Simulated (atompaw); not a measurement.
# Ga: generating and testing a PAW (atompaw) potential

Do these settings give a usable potential? It is generated, then checked for scattering, ghosts and hardness.

The numbers are computed with atompaw 4.2.0.5 (PBE, scalar-relativistic, spin-unpolarised reference atom).

**1. Settings**

Typed settings, in words:

```
element                 : gallium (Ga, Z = 31)
type                    : PAW
frozen core             : [Ar]
valence charge          : 13
reference configuration : 3d10 4s2 4p1
partial waves           : 4s (bound): rc 3.00 bohr; 4s channel at -0.1 Ry: rc 1.85 bohr; 4p (bound): rc 3.00 bohr; 4p channel at 0.2 Ry: rc 3.00 bohr; 3d (bound): rc 1.05 bohr; 3d channel at -0.55 Ry: rc 1.05 bohr
local potential         : ultrasoft scheme with l = 3 at -0.5 Ry, radius 2.25 bohr
core correction         : smooth core density matched at 2.80 bohr
augmentation charge     : gaussian compensation charge, radius 2.50 bohr; PAW radius 3.00 bohr; waves and projectors: custom rrkj gramschmidtortho
```

The outer shells as boxes (Hund's rule for the drawing; the calculation is spin-unpolarised):

```
[Ar] core
3d [↑↓][↑↓][↑↓][↑↓][↑↓]
4s [↑↓]
4p [↑ ][  ][  ]
```

**2. The generation run**

Ga.input

```
Ga 31
GGA-PBE scalarrelativistic loggrid 1500 logderivrange -3 5 201
4 4 3 0 0 0
4 1 1
0 0 0
c
c
c
v
c
c
v
v
2
3.00 2.50 2.25 2.80
y
-0.1
n
y
0.2
n
y
-0.55
n
custom rrkj gramschmidtortho gaussian
3 -0.5 ultrasoft
3.00
1.85
3.00
3.00
1.05
1.05
PWSCFOUT
UPFDX 0.0125d0 UPFXMIN -7.d0 UPFZMESH 31.d0
END
```

Run with:

```
$ atompaw < Ga.input > Ga.log
```

The output, the file Ga (summary file):

```text
 Completed calculations for Ga (AE)

 Exchange-correlation type: GGA, Perdew-Burke-Ernzerhof

 Radial integration grid is logarithmic 
 r0 =   2.7104631E-04 h =   8.4024356E-03   n =      1500 rmax =   8.0000000E+01

 Scalar relativistic calculation

 AEatom converged in  44 iterations
   nz     =  31.00
   delta  =       1.467274956419E-15

 All Electron Orbital energies:         
  n  l      occupancy      energy
  1  0      2.0000000E+00 -7.5188853E+02
  2  0      2.0000000E+00 -9.2779179E+01
  3  0      2.0000000E+00 -1.0887057E+01
  4  0      2.0000000E+00 -6.5771896E-01
  2  1      6.0000000E+00 -8.0762989E+01
  3  1      6.0000000E+00 -7.2660233E+00
  4  1      1.0000000E+00 -1.8956760E-01
  3  2      1.0000000E+01 -1.4078300E+00

 Total energy
   Total                    :    -3887.87566036111320

 ---
 Completed calculations for Ga (SC)

 Exchange-correlation type: GGA, Perdew-Burke-Ernzerhof

 Radial integration grid is logarithmic 
 r0 =   2.7104631E-04 h =   8.4024356E-03   n =      1500 rmax =   8.0000000E+01

 Scalar relativistic calculation

 SCatom converged in   4 iterations
   nz     =  31.00
   delta  =       4.700205833624E-17

 Valence Electron Orbital energies:         
  n  l      occupancy      energy
   4  0      2.0000000E+00 -6.5771896E-01
   4  1      1.0000000E+00 -1.8956760E-01
   3  2      1.0000000E+01 -1.4078300E+00

 Total energy
   Total                    :    -3887.87566035395230
   Valence                  :     -277.71058391715701

 PAW parameters: 
       lmax =            2
         rc =    3.0191954431991026     
        irc =         1110
   rc_shape =    2.5095879492283388     
    rc_vloc =    2.2498745245581104     
    rc_core =    2.8228998152168172     
   Vloc: Non norm-conserving form with l= 3;e=  -5.0000E-01
   Projector type: RRKJ pseudization + Gram-Schmidt ortho.
   Gaussian compensation charge shape with gausstol =   1.0000E-04

 Number of basis functions     6
 No.   n  nodes  l      Energy         Cp coeff         Occ
  1    4    3    0   -0.6577190E+00  0.1000000E+01  0.2000000E+01
  2  999    4    0   -0.1000000E+00 -0.5273646E-02  0.0000000E+00
  3    4    2    1   -0.1895676E+00  0.1000000E+01  0.1000000E+01
  4  999    3    1    0.2000000E+00  0.8359367E-02  0.0000000E+00
  5    3    0    2   -0.1407830E+01  0.1000000E+01  0.1000000E+02
  6  999    1    2   -0.5500000E+00  0.2605391E-02  0.0000000E+00

 Eigenvalues of overlap operator (in the basis of projectors):
    1        8.24192724E-03
    2        5.01226166E-02
    3        2.06602680E+00
    4        5.19479049E+00
    5        3.40811119E+01
    6        1.18729845E+02

 Orbital leakage outside PAW augmentation regions
   orb  is_core?  %out_of_sphere
   1 0    T          -0.00
   2 0    T           0.00
   3 0    T           0.00
   4 0    F          20.39
   2 1    T           0.00
   3 1    T           0.00
   4 1    F          53.11
   3 2    F           0.20

 Summary of PAW energies
   Total valence energy     :   -277.68990083735196
   Smooth energy            :     91.88605366648093
   One center               :   -369.57595450383292
   Smooth kinetic           :     89.08449938971819
   Vloc energy              :      9.45294406277217
   Smooth exch-corr         :    -12.07824165851138
   One-center xc            :   -138.85739982938776
```

It took 8.4 s on 1 thread, shared host.

Partial waves on a coarse radial grid (AE all-electron, PS pseudo):

```csv
r (bohr),3d AE,3d PS
0.115,0.1918,0.0149
0.231,0.6199,0.1083
0.346,0.9344,0.3040
0.462,1.0772,0.5604
0.577,1.0910,0.7869
0.692,1.0338,0.9126
0.808,0.9440,0.9188
0.923,0.8453,0.8446
1.038,0.7478,0.7478
1.154,0.6561,0.6561
1.269,0.5739,0.5739
1.385,0.5000,0.5000
1.500,0.4355,0.4355
1.615,0.3791,0.3791
1.731,0.3294,0.3294
1.846,0.2866,0.2866
1.962,0.2490,0.2490
2.077,0.2166,0.2166
2.192,0.1885,0.1885
2.308,0.1638,0.1638
2.423,0.1425,0.1425
2.538,0.1240,0.1240
2.654,0.1078,0.1078
2.769,0.0938,0.0938
2.885,0.0815,0.0815
3.000,0.0709,0.0709
```

**3. Does it scatter like the atom?**

Taken from the files of the generation run. The phase is arctan(r·u′/u) with u = r·R, unwrapped, with energies in Ry. A pole is an energy at which the radial function vanishes at the test radius. The pseudo phase is shifted by a multiple of π to meet the all-electron one at the reference energy. Levels narrower than the energy grid can be missing from the poles. The last column is the largest difference on the grid between −1 and +1 Ry.

| channel | radius (bohr) | reference (Ry) | poles AE | poles PS | window around the reference with phases within 0.05 rad (Ry) | largest difference near zero (rad) |
| --- | --- | --- | --- | --- | --- | --- |
| s | 3.02 | -0.66 | -0.10 | -0.10, 3.97 | below 1.7 | 0.001 |
| p | 3.02 | -0.19 | 0.80 | 0.80, 4.88 | below 2.4 | 0.000 |
| d | 3.02 | -1.41 | -1.39, 2.42 | -1.39, 2.38 | below 3.7 | 0.006 |

Phases (rad) along the scan:

```csv
E (Ry),d AE,d PS,p AE,p PS
-3.00,1.383,1.383,1.364,1.364
-2.52,1.367,1.367,1.341,1.341
-2.04,1.343,1.343,1.308,1.307
-1.56,1.286,1.286,1.254,1.254
-1.08,-1.837,-1.837,1.150,1.149
-0.60,-1.908,-1.908,0.835,0.835
-0.12,-2.027,-2.027,-0.656,-0.656
0.36,-2.331,-2.332,-1.398,-1.398
0.84,-3.426,-3.432,-1.581,-1.581
1.32,-4.324,-4.329,-1.684,-1.685
1.80,-4.575,-4.580,-1.784,-1.791
2.28,-4.689,-4.695,-1.944,-1.979
2.76,-4.766,-4.776,-2.391,-2.681
3.24,-4.839,-4.859,-3.736,-4.138
3.72,-4.938,-4.990,-4.337,-4.493
4.20,-5.141,-5.389,-4.515,-4.617
4.68,-5.965,-7.017,-4.599,-4.688
```

**4. Plane-wave convergence, by spherical Bessel functions**

A separate test, outside the generator: the pseudo-atom's Hamiltonian at the reference potential is diagonalised in spherical Bessel functions j_l(qr) that vanish at 20 bohr, with q² up to the cutoff.

All-electron valence levels (Ry): 4s -0.6577, 4p -0.1896, 3d -1.4078. The lowest levels of each channel (Ry) by cutoff; the last column sums, over occupied levels, occupation times the distance from the level at 400 Ry. A positive value at high cutoff is not a bound level.

```csv
cutoff (Ry),s #1,p #1,d #1,f #1,Σ f·Δε (mRy)
8,-0.6577,-0.1895,0.0467,0.1018,14545.8
21,-0.6577,-0.1896,0.0461,0.1018,14539.3
45,-0.6577,-0.1896,-0.6542,0.1018,7536.7
90,-0.6577,-0.1896,-1.4045,0.1018,34.1
140,-0.6577,-0.1896,-1.4072,0.1018,6.3
160,-0.6577,-0.1896,-1.4077,0.1018,2.1
230,-0.6577,-0.1896,-1.4078,0.1018,0.6
300,-0.6577,-0.1896,-1.4079,0.1018,0.2
400,-0.6577,-0.1896,-1.4079,0.1018,0.0
```

The sum stays within 10 mRy from 140 Ry and within 1 mRy from 230 Ry. The sum leaves out empty levels, which can need more. Ghost test: no level below the all-electron spectrum of its channel (s, p, d, f tested).

**5. What came out**

```
                                                quantity                     value
               cutoffs for 10 and 1 mRy, occupied levels         140 Ry and 230 Ry
                                            bound ghosts                none found
largest phase difference near zero energy, channels read                 0.006 rad
         lowest eigenvalue of the overlap (Bessel basis)                 0.336 (s)
        share of valence orbitals outside the PAW sphere  4s 20 %, 4p 53 %, 3d 0 %
                                                UPF file                   written
```

It counts as very hard, with 140 Ry needed at the looser tolerance. The slowest occupied level is 3d: taken alone it needs 140 Ry to come within 1 mRy, against 6 Ry or less for 4s. It is free of bound ghosts as far as tested. Near zero energy the phases of the channels with partial waves agree within 0.006 rad. All of this concerns the isolated atom, not yet a solid.
